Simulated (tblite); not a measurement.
# C5H9GaOSi: the cost of one run

The runs use tblite 0.8.0 and PySCF 2.14.0, with density-fitted response routines of our own; the level of theory stands in each step. All values are computed, except where a source is named. Atoms count from 0, in the outputs and in this text.

## 1. The starting structure

17 atoms, charge 0, multiplicity 1; geometry from: force field or distance geometry start.

Bonds of the start (Å): C0–C1 1.35, C1–C2 1.43, C2–C3 1.22, C3–C4 1.46, C1–Ga5 2.03, Ga5–O6 2.07, O6–Si7 1.73, C0–H8 1.08, C0–H9 1.07, C4–H10 1.13, C4–H11 1.10, C4–H12 1.13, Ga5–H13 1.40, Si7–H14 1.47, Si7–H15 1.46, Si7–H16 1.46.

## 2. Relaxing the molecule with GFN2-xTB

What the job is given:

```
{"job": {"kind": "relax", "xc": "GFN2-xTB", "basis": "xTB"}, "charge": 0, "multiplicity": 1}
C     -0.168000     0.203500     1.981200
C     -0.308300    -0.356700     0.762100
C     -1.571000    -0.107000     0.128900
C     -2.644100     0.097400    -0.418100
C     -3.951600     0.314200    -1.037400
Ga     1.257600    -1.447200     0.075700
O      2.839700    -0.701900     1.190600
Si     3.727000     0.354700     0.151700
H     -1.007300     0.779300     2.347400
H      0.717600     0.095100     2.578900
H     -4.035000     1.381800    -1.405100
H     -4.071800    -0.403700    -1.868000
H     -4.802100     0.201000    -0.303700
H      2.022300    -2.330700    -0.703200
H      4.836600     0.945300     0.921500
H      2.861100     1.442800    -0.294700
H      4.290300    -0.455900    -0.924500
```

Run with:

```bash
> OMP_NUM_THREADS=1 python probes_run.py task.json out
```

One launch serves the whole session: the jobs run in the order shown.

Q: Estimate the wall time of this first job on 1 thread of Arm Neoverse N1, shared host.

About 1.8 s.
